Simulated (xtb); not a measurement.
# One shape, several levels: InBHOF

Aim: a comparison of 3 runs (GFN-FF, GFN2-xTB, GFN0-xTB) of InBHOF. 

The results are computed with xtb 6.7.1.

8 further runs of the same task are left out: 4 that didn't finish, 4 set aside as unsound or not needed.

## 1. Starting point

InBHOF: 5 atoms, total charge 0, spin state singlet. Geometry: optimised at GFN2-xTB.

Bond lengths: F1–In2 2.081 Å, B3–O4 1.188 Å, B3–H5 1.143 Å. Angles: O4–B3–H5 179.1°.

## 2. Energy and forces at GFN-FF (run 1)

Input file mol.xyz:

```xyz
5

F     -1.81430    -0.78152     0.23973
In    -0.38023    -2.04436     1.06391
B      0.73849     0.92779    -0.45624
O      1.08122    -0.05560     0.11592
H      0.42473     1.87998    -1.00472
```

Run with:

```bash
$ xtb mol.xyz --gff --grad -P 1 > run.log
```

Log:

```text
* xtb version 6.7.1
[...]
         ::                     SUMMARY                     ::
         :::::::::::::::::::::::::::::::::::::::::::::::::::::
         :: total energy              -0.499559023065 Eh    ::
         :: gradient norm              0.094154540469 Eh/a0 ::
         ::.................................................::
         :: bond energy               -0.445971455162 Eh    ::
         :: angle energy               0.000002550594 Eh    ::
         :: torsion energy             0.000000000000 Eh    ::
         :: repulsion energy           0.038195713863 Eh    ::
         :: electrostat energy        -0.089993315068 Eh    ::
         :: dispersion energy         -0.001792517292 Eh    ::
         :: HB energy                  0.000000000000 Eh    ::
         :: XB energy                  0.000000000000 Eh    ::
         :: bonded atm energy          0.000000000000 Eh    ::
         :: external energy            0.000000000000 Eh    ::
         :: add. restraining           0.000000000000 Eh    ::
         :: total charge               0.000000000000 e     ::
[...]
molecular dipole:
                 x           y           z       tot (Debye)
 q only:        0.453       0.196      -0.067       1.265
           -------------------------------------------------
          | TOTAL ENERGY               -0.499559023065 Eh   |
          | GRADIENT NORM               0.094154540469 Eh/α |
           -------------------------------------------------
########################################################################
[WARNING] Runtime exception occurred
-1- gfnff_setup: Could not read topology file.
########################################################################
[...]
```

Standard error:

```text
normal termination of xtb
```

It took 0.018 s on 1 thread of Arm Neoverse N1, shared host.

## 3. Energy and forces at GFN2-xTB (run 2)

Input file struc.tmol:

```
$coord
     -3.428530107909     -1.476858760918      0.453024043857  f
     -0.718530564366     -3.863280500140      2.010498521251  in
      1.395543845775      1.753269001167     -0.862168647099  b
      2.043209680468     -0.105068772529      0.219057052367  o
      0.802623376912      3.552647319774     -1.898645631934  h
$end
```

Run with:

```bash
$ xtb --gfn 2 --json --grad -- struc.tmol | tee xtb.out
```

Log, cut to the lines that bear on the results:

```text
* xtb version 6.7.1
[...]
          :  # basis functions                  23          :
[...]
          :  # electrons                        20          :
[...]
          :  Hamiltonian                  GFN2-xTB          :
[...]
          :  net charge                          0          :
          :  unpaired electrons                  0          :
[...]
   *** convergence criteria satisfied after 11 iterations ***
[...]
         ::                     SUMMARY                     ::
         :::::::::::::::::::::::::::::::::::::::::::::::::::::
         :: total energy             -11.940247014708 Eh    ::
         :: gradient norm              0.000611244592 Eh/a0 ::
         :: HOMO-LUMO gap              4.506824368446 eV    ::
         ::.................................................::
         :: SCC energy               -12.011195258802 Eh    ::
         :: -> isotropic ES            0.079325094283 Eh    ::
         :: -> anisotropic ES          0.005058667562 Eh    ::
         :: -> anisotropic XC         -0.001030573702 Eh    ::
         :: -> dispersion             -0.002485711195 Eh    ::
         :: repulsion energy           0.070948244094 Eh    ::
         :: add. restraining           0.000000000000 Eh    ::
         :: total charge              -0.000000000000 e     ::
         :::::::::::::::::::::::::::::::::::::::::::::::::::::
[...]
        10        2.0000           -0.3752223             -10.2103 (HOMO)
        11                         -0.2095995              -5.7035 (LUMO)
[...]
molecular dipole:
                 x           y           z       tot (Debye)
 q only:        1.421      -0.042       0.154
   full:        1.461      -0.042       0.157       3.737
molecular quadrupole (traceless):
[...]
          | TOTAL ENERGY              -11.940247014708 Eh   |
          | GRADIENT NORM               0.000611244592 Eh/α |
          | HOMO-LUMO GAP               4.506824368446 eV   |
           -------------------------------------------------
[...]
```

Standard error:

```text
normal termination of xtb
```

Run time: 0.03 s. Hardware: 1 thread of Arm Neoverse N1, shared host.

## 4. Energy and forces at GFN0-xTB (run 3)

Input file start.xyz:

```xyz
5

F     -1.81430000    -0.78152000     0.23973000
In    -0.38023000    -2.04436000     1.06391000
B      0.73849000     0.92779000    -0.45624000
O      1.08122000    -0.05560000     0.11592000
H      0.42473000     1.87998000    -1.00472000
```

Run with:

```bash
$ xtb start.xyz --grad --gfn 0 --chrg 0 > out.txt 2> xtb.err
```

Log:

```text
* xtb version 6.7.1
[...]
          :  # basis functions                  24          :
[...]
          :  # electrons                        20          :
[...]
 Zeroth order Hamiltonian       ...        0 min,  0.000 sec ( 17.870%)
[...]
         ::                     SUMMARY                     ::
         :::::::::::::::::::::::::::::::::::::::::::::::::::::
         :: total energy             -10.439675173002 Eh    ::
         :: gradient norm              0.090288124432 Eh/a0 ::
         :: HOMO-LUMO gap              6.163920108062 eV    ::
         ::.................................................::
         :: H0 energy                -10.425344221764 Eh    ::
         :: repulsion energy           0.074400765630 Eh    ::
         :: electrostat energy        -0.081090514049 Eh    ::
         :: -> Gsolv                   0.000000000000 Eh    ::
         ::    -> Gsasa                0.000000000000 Eh    ::
         ::    -> Gshift               0.000000000000 Eh    ::
         :: dispersion energy         -0.001023728591 Eh    ::
         :: short-range corr.         -0.006617474228 Eh    ::
         :: add. restraining           0.000000000000 Eh    ::
         :: total charge               0.000000000000 e     ::
         :::::::::::::::::::::::::::::::::::::::::::::::::::::
[...]
        10        2.0000           -0.4195619             -11.4169 (HOMO)
        11                         -0.1930420              -5.2529 (LUMO)
[...]
     #   Z          covCN         q      C6AA      α(0)
     1   9          0.676    -0.226    11.568     3.920
     2  49          0.936     0.392   637.234    63.321
     3   5          1.736     0.208    48.012    13.736
     4   8          1.048    -0.436    22.263     6.335
     5   1          0.946     0.062     2.174     2.305
[...]
     #   Z sym  total        # sym  WBO       # sym  WBO       # sym  WBO
 ---------------------------------------------------------------------------
     1   9      0.546 --     2      0.544
     2  49      0.782 --     1      0.544     4      0.207
     3   5      3.058 --     4      2.108     5      0.930
     4   8      2.329 --     3      2.108     2      0.207
     5   1      0.953 --     3      0.930
 ---------------------------------------------------------------------------
[...]
          | TOTAL ENERGY              -10.439675173002 Eh   |
          | GRADIENT NORM               0.090288124432 Eh/α |
          | HOMO-LUMO GAP               6.163920108062 eV   |
           -------------------------------------------------
[...]
```

Standard error:

```text
normal termination of xtb
```

It took 0.026 s on 1 thread of Arm Neoverse N1, shared host.

## 5. The series

```csv
run,level,energy (Eh),dipole moment (D),dispersion energy (kJ/mol),largest force (eV/Å),wall time
1,GFN-FF,-0.499559,1.26,-4.71,2.746,0.018 s
2,GFN2-xTB,-11.940247,3.74,-6.53,0.024,0.03 s
3,GFN0-xTB,-10.439675,4.75,-2.69,3.140,0.026 s
```

## 6. Summary of results

| quantity | value |
| --- | --- |
| run 3: total energy | -10.43968 Eh |
| run 3: dipole moment | 4.75 D |
| run 3: HOMO energy | -11.42 eV |
| run 3: LUMO energy | -5.25 eV |
| run 3: HOMO–LUMO gap | 6.16 eV |
| run 3: dispersion energy | -2.69 kJ/mol |
| run 3: largest force on an atom | 3.140 eV/Å |
| run 3: mean polarisability (D4 model) | 89.6 bohr³ |

**Reading.** The dipole moment (its size) runs from 1.26 D (GFN-FF) to 4.75 D (GFN0-xTB). Force-field and semi-empirical energies have zeros of their own, so their totals don't compare. All runs together took 0.074 s, the longest 0.03 s.
